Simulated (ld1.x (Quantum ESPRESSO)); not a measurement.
# Pseudopotential generation for Cd: RRKJ, LDA (PW92), part 2 of 2

Aim: build the potential from the settings below, then test how well it stands in for the atom: other configurations, scattering, ghost states and the plane-wave cutoff that it needs.

ld1.x (Quantum ESPRESSO) 7.5; LDA (PW92), scalar-relativistic. Step numbers count through all parts.

### 3 Transferability test

The input, Cd.test.in:

```
 &input
   title='Cd', zed=48., rel=1, dft='PW', iswitch=2,
   config='[Kr] 4d10 4f-2 5s2 5p0'
 /
 &test
   file_pseudo='Cd.UPF', nconf=10,
   configts(1)='4d10 5s2 5p0',
   configts(2)='4d10 5s1 5p0',
   configts(3)='4d10 5s0 5p0',
   configts(4)='4d9 5s0 5p0',
   configts(5)='4d10 5s1.5 5p0',
   configts(6)='4d8 5s0 5p0',
   configts(7)='4d10 5s0 5p1',
   configts(8)='4d10 5s1 5p1',
   configts(9)='4d10 5s1 5p0', lsdts(9)=1,
   configts(10)='4d9 5s0 5p0', lsdts(10)=1
 /
```

Started as:

```
$ ld1.x < Cd.test.in > Cd.test.out
```

Cd.test.out, the pseudopotential blocks, each with the warnings that came before it:

```text
     ---------------------- Testing the pseudopotential ----------------------

     Cd
     scalar relativistic calculation

     atomic number is 48.00   valence charge is 12.00
     dft =PW   lsd =0 sic =0 latt =0  beta=0.20 tr2=1.0E-14
     mesh =1239 r(mesh) =  99.86297 xmin = -7.00 dx = 0.01250

     n l     nl             e AE (Ry)        e PS (Ry)    De AE-PS (Ry)
     3 2     4D   1(10.00)       -0.87453       -0.87453        0.00001
     1 0     5S   1( 2.00)       -0.43769       -0.43768       -0.00001
     2 1     5P   1( 0.00)       -0.09743       -0.09743       -0.00000

     eps = 9.4E-15  iter = 13

     Etot =  -11179.222207 Ry,   -5589.611104 Ha, -152101.066704 eV
     Etotps =   -98.846088 Ry,     -49.423044 Ha,   -1344.869542 eV

     Ekin =      77.950077 Ry,      38.975039 Ha,    1060.564831 eV
     Encl =     -20.697258 Ry,     -10.348629 Ha,    -281.600547 eV
     Ehrt =      86.984783 Ry,      43.492392 Ha,    1183.488266 eV
     Ecxc =     -21.149145 Ry,     -10.574572 Ha,    -287.748771 eV
     (Ecc =      -4.851261 Ry,      -2.425630 Ha,     -66.004766 eV)
     Epseu=    -221.934546 Ry,    -110.967273 Ha,   -3019.573321 eV

     ---------------------- End of pseudopotential test ----------------------

     ---------------------- Testing the pseudopotential ----------------------

     Cd
     scalar relativistic calculation

     atomic number is 48.00   valence charge is 12.00
     dft =PW   lsd =0 sic =0 latt =0  beta=0.20 tr2=1.0E-14
     mesh =1239 r(mesh) =  99.86297 xmin = -7.00 dx = 0.01250

     n l     nl             e AE (Ry)        e PS (Ry)    De AE-PS (Ry)
     3 2     4D   1(10.00)       -1.52490       -1.50972       -0.01518  !
     1 0     5S   1( 1.00)       -0.98867       -0.98489       -0.00378
     2 1     5P   1( 0.00)       -0.55934       -0.55751       -0.00182

     eps = 8.9E-15  iter = 15

     Etot =  -11178.515017 Ry,   -5589.257509 Ha, -152091.444898 eV
     Etotps =   -98.140554 Ry,     -49.070277 Ha,   -1335.270265 eV
     dEtot_ae =       0.707190 Ry
     dEtot_ps =       0.705534 Ry,   Delta E=       0.001656 Ry

     Ekin =      78.381168 Ry,      39.190584 Ha,    1066.430121 eV
     Encl =     -11.669833 Ry,      -5.834917 Ha,    -158.776172 eV
     Ehrt =      79.683880 Ry,      39.841940 Ha,    1084.154421 eV
     Ecxc =     -20.720218 Ry,     -10.360109 Ha,    -281.912932 eV
     (Ecc =      -4.851261 Ry,      -2.425630 Ha,     -66.004766 eV)
     Epseu=    -223.815551 Ry,    -111.907776 Ha,   -3045.165704 eV

     ---------------------- End of pseudopotential test ----------------------

     Warning: n=1, l=0 expected 0 nodes, found 1
     ---------------------- Testing the pseudopotential ----------------------

     Cd
     scalar relativistic calculation

     atomic number is 48.00   valence charge is 12.00
     dft =PW   lsd =0 sic =0 latt =0  beta=0.20 tr2=1.0E-14
     mesh =1239 r(mesh) =  99.86297 xmin = -7.00 dx = 0.01250

     n l     nl             e AE (Ry)        e PS (Ry)    De AE-PS (Ry)
     3 2     4D   1(10.00)       -2.25716       -2.26070        0.00354
     1 0     5S   1( 0.00)       -1.59135       -1.67751        0.08616  !
     2 1     5P   1( 0.00)       -1.08191       -1.08199        0.00008

     eps = 3.6E-15  iter = 11

     Etot =  -11177.227755 Ry,   -5588.613878 Ha, -152073.930805 eV
     Etotps =   -96.850514 Ry,     -48.425257 Ha,   -1317.718377 eV
     dEtot_ae =       1.994452 Ry
     dEtot_ps =       1.995574 Ry,   Delta E=      -0.001122 Ry

     Ekin =      78.069273 Ry,      39.034637 Ha,    1062.186571 eV
     Encl =       2.235787 Ry,       1.117894 Ha,      30.419433 eV
     Ehrt =      71.741211 Ry,      35.870605 Ha,     976.088901 eV
     Ecxc =     -20.227122 Ry,     -10.113561 Ha,    -275.204013 eV
     (Ecc =      -4.851261 Ry,      -2.425630 Ha,     -66.004766 eV)
     Epseu=    -228.669664 Ry,    -114.334832 Ha,   -3111.209268 eV

     ---------------------- End of pseudopotential test ----------------------

     ---------------------- Testing the pseudopotential ----------------------

     Cd
     scalar relativistic calculation

     atomic number is 48.00   valence charge is 12.00
     dft =PW   lsd =0 sic =0 latt =0  beta=0.20 tr2=1.0E-14
     mesh =1239 r(mesh) =  99.86297 xmin = -7.00 dx = 0.01250

     n l     nl             e AE (Ry)        e PS (Ry)    De AE-PS (Ry)
     3 2     4D   1( 9.00)       -3.38539       -3.41852        0.03313  !
     1 0     5S   1( 0.00)       -2.39472       -3.01929        0.62457  !
     2 1     5P   1( 0.00)       -1.78761       -1.77858       -0.00903  !

     eps = 3.8E-15  iter =  9

     Etot =  -11174.415625 Ry,   -5587.207812 Ha, -152035.669818 eV
     Etotps =   -94.020880 Ry,     -47.010440 Ha,   -1279.219237 eV
     dEtot_ae =       4.806582 Ry
     dEtot_ps =       4.825208 Ry,   Delta E=      -0.018626 Ry

     Ekin =      74.320433 Ry,      37.160217 Ha,    1011.181004 eV
     Encl =       8.687816 Ry,       4.343908 Ha,     118.203762 eV
     Ehrt =      60.472619 Ry,      30.236309 Ha,     822.771894 eV
     Ecxc =     -18.988996 Ry,      -9.494498 Ha,    -258.358458 eV
     (Ecc =      -4.851261 Ry,      -2.425630 Ha,     -66.004766 eV)
     Epseu=    -218.512751 Ry,    -109.256376 Ha,   -2973.017439 eV

     ---------------------- End of pseudopotential test ----------------------

     ---------------------- Testing the pseudopotential ----------------------

     Cd
     scalar relativistic calculation

     atomic number is 48.00   valence charge is 12.00
     dft =PW   lsd =0 sic =0 latt =0  beta=0.20 tr2=1.0E-14
     mesh =1239 r(mesh) =  99.86297 xmin = -7.00 dx = 0.01250

     n l     nl             e AE (Ry)        e PS (Ry)    De AE-PS (Ry)
     3 2     4D   1(10.00)       -1.18761       -1.18083       -0.00678  !
     1 0     5S   1( 1.50)       -0.70439       -0.70268       -0.00171
     2 1     5P   1( 0.00)       -0.31678       -0.31623       -0.00054

     eps = 2.3E-15  iter = 12

     Etot =  -11178.937574 Ry,   -5589.468787 Ha, -152097.194076 eV
     Etotps =   -98.561805 Ry,     -49.280903 Ha,   -1341.001674 eV
     dEtot_ae =       0.284633 Ry
     dEtot_ps =       0.284283 Ry,   Delta E=       0.000350 Ry

     Ekin =      78.164442 Ry,      39.082221 Ha,    1063.481417 eV
     Encl =     -16.425752 Ry,      -8.212876 Ha,    -223.483746 eV
     Ehrt =      83.393278 Ry,      41.696639 Ha,    1134.623344 eV
     Ecxc =     -20.940816 Ry,     -10.470408 Ha,    -284.914317 eV
     (Ecc =      -4.851261 Ry,      -2.425630 Ha,     -66.004766 eV)
     Epseu=    -222.752957 Ry,    -111.376478 Ha,   -3030.708373 eV

     ---------------------- End of pseudopotential test ----------------------

     ---------------------- Testing the pseudopotential ----------------------

     Cd
     scalar relativistic calculation

     atomic number is 48.00   valence charge is 12.00
     dft =PW   lsd =0 sic =0 latt =0  beta=0.20 tr2=1.0E-14
     mesh =1239 r(mesh) =  99.86297 xmin = -7.00 dx = 0.01250

     n l     nl             e AE (Ry)        e PS (Ry)    De AE-PS (Ry)
     3 2     4D   1( 8.00)       -4.61067       -4.68553        0.07486  !
     1 0     5S   1( 0.00)       -3.26763       -3.26763        0.00000
     2 1     5P   1( 0.00)       -2.57178       -2.54846       -0.02332  !

     eps = 2.1E-17  iter =  9

     Etot =  -11170.425705 Ry,   -5585.212852 Ha, -151981.384194 eV
     Etotps =   -89.977171 Ry,     -44.988586 Ha,   -1224.201778 eV
     dEtot_ae =       8.796502 Ry
     dEtot_ps =       8.868917 Ry,   Delta E=      -0.072415 Ry

     Ekin =      69.453650 Ry,      34.726825 Ha,     944.965045 eV
     Encl =      13.452292 Ry,       6.726146 Ha,     183.027761 eV
     Ehrt =      49.415810 Ry,      24.707905 Ha,     672.336351 eV
     Ecxc =     -17.603477 Ry,      -8.801739 Ha,    -239.507507 eV
     (Ecc =      -4.851261 Ry,      -2.425630 Ha,     -66.004766 eV)
     Epseu=    -204.695446 Ry,    -102.347723 Ha,   -2785.023428 eV

     ---------------------- End of pseudopotential test ----------------------

     ---------------------- Testing the pseudopotential ----------------------

     Cd
     scalar relativistic calculation

     atomic number is 48.00   valence charge is 12.00
     dft =PW   lsd =0 sic =0 latt =0  beta=0.20 tr2=1.0E-14
     mesh =1239 r(mesh) =  99.86297 xmin = -7.00 dx = 0.01250

     n l     nl             e AE (Ry)        e PS (Ry)    De AE-PS (Ry)
     3 2     4D   1(10.00)       -1.63855       -1.64706        0.00851  !
     1 0     5S   1( 0.00)       -1.06412       -1.09683        0.03271  !
     2 1     5P   1( 1.00)       -0.62382       -0.62322       -0.00060

     eps = 8.4E-15  iter = 14

     Etot =  -11178.080848 Ry,   -5589.040424 Ha, -152085.537718 eV
     Etotps =   -97.703422 Ry,     -48.851711 Ha,   -1329.322774 eV
     dEtot_ae =       1.141359 Ry
     dEtot_ps =       1.142666 Ry,   Delta E=      -0.001307 Ry

     Ekin =      77.991271 Ry,      38.995636 Ha,    1061.125304 eV
     Encl =      -6.492312 Ry,      -3.246156 Ha,     -88.332399 eV
     Ehrt =      78.211481 Ry,      39.105740 Ha,    1064.121407 eV
     Ecxc =     -20.569783 Ry,     -10.284892 Ha,    -279.866160 eV
     (Ecc =      -4.851261 Ry,      -2.425630 Ha,     -66.004766 eV)
     Epseu=    -226.844079 Ry,    -113.422039 Ha,   -3086.370925 eV

     ---------------------- End of pseudopotential test ----------------------

     ---------------------- Testing the pseudopotential ----------------------

     Cd
     scalar relativistic calculation

     atomic number is 48.00   valence charge is 12.00
     dft =PW   lsd =0 sic =0 latt =0  beta=0.20 tr2=1.0E-14
     mesh =1239 r(mesh) =  99.86297 xmin = -7.00 dx = 0.01250

     n l     nl             e AE (Ry)        e PS (Ry)    De AE-PS (Ry)
     3 2     4D   1(10.00)       -1.01338       -1.00823       -0.00515  !
     1 0     5S   1( 1.00)       -0.53047       -0.52907       -0.00140
     2 1     5P   1( 1.00)       -0.16577       -0.16500       -0.00077

     eps = 2.6E-15  iter = 14

     Etot =  -11178.870254 Ry,   -5589.435127 Ha, -152096.278134 eV
     Etotps =   -98.494582 Ry,     -49.247291 Ha,   -1340.087056 eV
     dEtot_ae =       0.351953 Ry
     dEtot_ps =       0.351506 Ry,   Delta E=       0.000447 Ry

     Ekin =      78.191082 Ry,      39.095541 Ha,    1063.843861 eV
     Encl =     -17.763169 Ry,      -8.881584 Ha,    -241.680223 eV
     Ehrt =      85.436820 Ry,      42.718410 Ha,    1162.427160 eV
     Ecxc =     -21.007739 Ry,     -10.503869 Ha,    -285.824849 eV
     (Ecc =      -4.851261 Ry,      -2.425630 Ha,     -66.004766 eV)
     Epseu=    -223.351576 Ry,    -111.675788 Ha,   -3038.853004 eV

     ---------------------- End of pseudopotential test ----------------------

     ---------------------- Testing the pseudopotential ----------------------

     Cd
     scalar relativistic calculation

     atomic number is 48.00   valence charge is 12.00
     dft =PW   lsd =1 sic =0 latt =0  beta=0.20 tr2=1.0E-14
     mesh =1239 r(mesh) =  99.86297 xmin = -7.00 dx = 0.01250

     n l     nl             e AE (Ry)        e PS (Ry)    De AE-PS (Ry)
     3 2     4D   1( 5.00)       -1.53062       -1.49431       -0.03631  !
     1 0     5S   1( 1.00)       -1.01441       -1.00887       -0.00554  !
     2 1     5P   1( 0.00)       -0.58205       -0.57584       -0.00621  !
     3 2     4D   2( 5.00)       -1.51420       -1.47825       -0.03595  !
     1 0     5S   2( 0.00)       -0.95378       -0.94057       -0.01321  !
     2 1     5P   2( 0.00)       -0.52721       -0.52455       -0.00266

     eps = 5.4E-15  iter = 33

     Etot =  -11178.529981 Ry,   -5589.264990 Ha, -152091.648486 eV
     Etotps =   -98.160101 Ry,     -49.080051 Ha,   -1335.536214 eV
     dEtot_ae =       0.692226 Ry
     dEtot_ps =       0.685987 Ry,   Delta E=       0.006239 Ry

     Ekin =      78.797390 Ry,      39.398695 Ha,    1072.093104 eV
     Encl =     -13.405149 Ry,      -6.702575 Ha,    -182.386346 eV
     Ehrt =      79.925513 Ry,      39.962757 Ha,    1087.442005 eV
     Ecxc =     -20.769808 Ry,     -10.384904 Ha,    -282.587632 eV
     (Ecc =      -4.851261 Ry,      -2.425630 Ha,     -66.004766 eV)
     Epseu=    -222.708047 Ry,    -111.354024 Ha,   -3030.097345 eV

     ---------------------- End of pseudopotential test ----------------------

     ---------------------- Testing the pseudopotential ----------------------

     Cd
     scalar relativistic calculation

     atomic number is 48.00   valence charge is 12.00
     dft =PW   lsd =1 sic =0 latt =0  beta=0.20 tr2=1.0E-14
     mesh =1239 r(mesh) =  99.86297 xmin = -7.00 dx = 0.01250

     n l     nl             e AE (Ry)        e PS (Ry)    De AE-PS (Ry)
     3 2     4D   1( 5.00)       -3.41122       -3.45161        0.04039  !
     1 0     5S   1( 0.00)       -2.40618       -3.03154        0.62536  !
     2 1     5P   1( 0.00)       -1.79575       -1.78627       -0.00948  !
     3 2     4D   2( 4.00)       -3.35756       -3.38231        0.02476  !
     1 0     5S   2( 0.00)       -2.38234       -3.00372        0.62138  !
     2 1     5P   2( 0.00)       -1.77880       -1.77021       -0.00859  !

     eps = 1.0E-15  iter = 10

     Etot =  -11174.429032 Ry,   -5587.214516 Ha, -152035.852241 eV
     Etotps =   -94.038196 Ry,     -47.019098 Ha,   -1279.454835 eV
     dEtot_ae =       4.793175 Ry
     dEtot_ps =       4.807892 Ry,   Delta E=      -0.014718 Ry

     Ekin =      74.334196 Ry,      37.167098 Ha,    1011.368255 eV
     Encl =       8.712303 Ry,       4.356151 Ha,     118.536917 eV
     Ehrt =      60.479968 Ry,      30.239984 Ha,     822.871891 eV
     Ecxc =     -19.008262 Ry,      -9.504131 Ha,    -258.620584 eV
     (Ecc =      -4.851261 Ry,      -2.425630 Ha,     -66.004766 eV)
     Epseu=    -218.556400 Ry,    -109.278200 Ha,   -2973.611315 eV

     ---------------------- End of pseudopotential test ----------------------
```

Energies count from the reference configuration 4d10 5s2 5p0; the error is all-electron less pseudo. Spin-polarised rows fill open shells by Hund's rule and count from the unpolarised reference. A star marks tests that logged a warning.

| valence configuration | charge | ΔE all-electron (eV) | error AE − PS (meV) |
| --- | --- | --- | --- |
| 4d10 5s1 5p0 | +1 | 9.622 | +23 |
| 4d10 5s0 5p0 * | +2 | 27.136 | -15 |
| 4d9 5s0 5p0 | +3 | 65.397 | -253 |
| 4d10 5s1.5 5p0 | +0.5 | 3.873 | +4.8 |
| 4d8 5s0 5p0 | +4 | 119.683 | -985 |
| 4d10 5s0 5p1 | +1 | 15.529 | -18 |
| 4d10 5s1 5p1 | 0 | 4.789 | +6.1 |
| 4d10 5s1 5p0 (spin-polarised) | +1 | 9.418 | +85 |
| 4d9 5s0 5p0 (spin-polarised) | +3 | 65.214 | -200 |

### 4 Does it scatter like the atom?

Taken from the files of the generation run. The phase is arctan(r·u′/u) with u = r·R, unwrapped, with energies in Ry. A pole is an energy at which the radial function vanishes at the test radius. The pseudo phase is shifted by a multiple of π to meet the all-electron one at the reference energy. Levels narrower than the energy grid can be missing from the poles. The last column is the largest difference on the grid between −1 and +1 Ry.

| channel | radius (bohr) | reference (Ry) | poles AE | poles PS | window around the reference with phases within 0.05 rad (Ry) | largest difference near zero (rad) |
| --- | --- | --- | --- | --- | --- | --- |
| s | 2.96 | -0.44 | 0.66 | -0.23, 0.83 | below -0.3 | 3.111 |
| p | 2.96 | -0.10 | 1.67 | 1.68 | below 3.8 | 0.000 |
| d | 2.96 | -0.87 | -0.80, 3.58 | -0.80, 3.97 | below 0.8 | 0.049 |
| f | 2.96 | 0.35 | 2.89 | 3.14 | below 1.6 | 0.001 |

Phases (rad) along the scan:

| E (Ry) | s AE | s PS | p AE | p PS |
| --- | --- | --- | --- | --- |
| -3.00 | 1.343 | 1.342 | 1.361 | 1.360 |
| -2.52 | 1.312 | 1.310 | 1.338 | 1.337 |
| -2.04 | 1.264 | 1.260 | 1.306 | 1.305 |
| -1.56 | 1.175 | 1.168 | 1.257 | 1.257 |
| -1.08 | 0.947 | 0.932 | 1.172 | 1.172 |
| -0.60 | -0.101 | -0.115 | 0.982 | 0.982 |
| -0.12 | -1.243 | -4.324 | 0.318 | 0.318 |
| 0.36 | -1.497 | -4.606 | -0.960 | -0.960 |
| 0.84 | -1.605 | -4.714 | -1.363 | -1.363 |
| 1.32 | -1.679 | -4.781 | -1.508 | -1.508 |
| 1.80 | -1.751 | -4.837 | -1.589 | -1.588 |
| 2.28 | -1.849 | -4.896 | -1.651 | -1.648 |
| 2.76 | -2.033 | -4.975 | -1.712 | -1.706 |
| 3.24 | -2.572 | -5.107 | -1.790 | -1.774 |
| 3.72 | -3.802 | -5.406 | -1.923 | -1.879 |
| 4.20 | -4.316 | -6.275 | -2.260 | -2.093 |
| 4.68 | -4.488 | -7.184 | -3.399 | -2.739 |

### 5 Cutoff and ghost test in a Bessel basis

This step uses the generator's waves and projectors in a separate script. Basis: spherical Bessel functions vanishing at 20 bohr, q² up to the cutoff; potential fixed at the reference.

All-electron valence levels (Ry): 5p -0.0974, 4d -0.8745, 5s -0.4377. The lowest levels of each channel (Ry) by cutoff; the last column sums, over occupied levels, occupation times the distance from the level at 400 Ry. A positive value at high cutoff is not a bound level.

| cutoff (Ry) | p #1 | d #1 | f #1 | s #1 | Σ f·Δε (mRy) |
| --- | --- | --- | --- | --- | --- |
| 8 | -0.0904 | 0.0622 | 0.1142 | -0.3689 | 9505.4 |
| 15 | -0.0973 | 0.0611 | 0.1142 | -0.3771 | 9478.2 |
| 21 | -0.0974 | 0.0521 | 0.1142 | -0.4029 | 9336.1 |
| 35 | -0.0974 | -0.5907 | 0.1142 | -0.4229 | 2868.1 |
| 50 | -0.0974 | -0.8540 | 0.1142 | -0.4244 | 232.2 |
| 60 | -0.0974 | -0.8714 | 0.1142 | -0.4263 | 54.8 |
| 90 | -0.0974 | -0.8746 | 0.1142 | -0.4283 | 19.0 |
| 110 | -0.0974 | -0.8746 | 0.1142 | -0.4336 | 8.2 |
| 120 | -0.0974 | -0.8746 | 0.1142 | -0.4359 | 3.7 |
| 160 | -0.0974 | -0.8746 | 0.1142 | -0.4371 | 1.3 |
| 180 | -0.0974 | -0.8746 | 0.1142 | -0.4372 | 0.9 |
| 230 | -0.0974 | -0.8746 | 0.1142 | -0.4373 | 0.8 |
| 400 | -0.0974 | -0.8746 | 0.1142 | -0.4376 | 0.0 |

The sum stays within 10 mRy from 110 Ry and within 1 mRy from 180 Ry. The sum leaves out empty levels, which can need more. Ghost test: no level below the all-electron spectrum of its channel (p, d, f, s tested).

### 6 Results

What follows sums up all 2 parts.

| quantity | value |
| --- | --- |
| cutoffs for 10 and 1 mRy, occupied levels | 110 Ry and 180 Ry |
| bound ghosts | none below the valence levels; a pole at negative energy in s is suspect |
| largest test error (AE − PS), unpolarised tests | -985 meV, for 4d8 5s0 5p0 |
| largest phase difference near zero energy, channels read | 3.111 rad |

What this shows: The worst unpolarised test, 4d8 5s0 5p0, is off by 985 meV on 119.7 eV; by total energies transferability rates as poor. That test lies far up in energy; among those under 40 eV, nearer to bonding, the largest error is 23 meV. The potential is hard: the looser tolerance needs 110 Ry. The slowest occupied level is 5s: taken alone it needs 140 Ry to come within 1 mRy, against 70 Ry for 4d. The ghost test, which looks below the valence levels, finds nothing, but the pseudo curve has an extra pole at negative energy (s at -0.23 Ry): a spurious bound state among the atom's levels is likely, and the file can't be cleared. Of the channels read, s scatters worst near zero energy, by up to 3.11 rad. A step near π is an extra or missing state, not a misfit of shape. The pseudo curves have a pole with no partner nearby in the atom's: s at -0.23 Ry. These are tests on the free atom; a crystal test is still owed.

The run behind this needed 1.4 s of wall time on one thread of Arm Neoverse V2. The machine was shared with other jobs, which can slow a run.
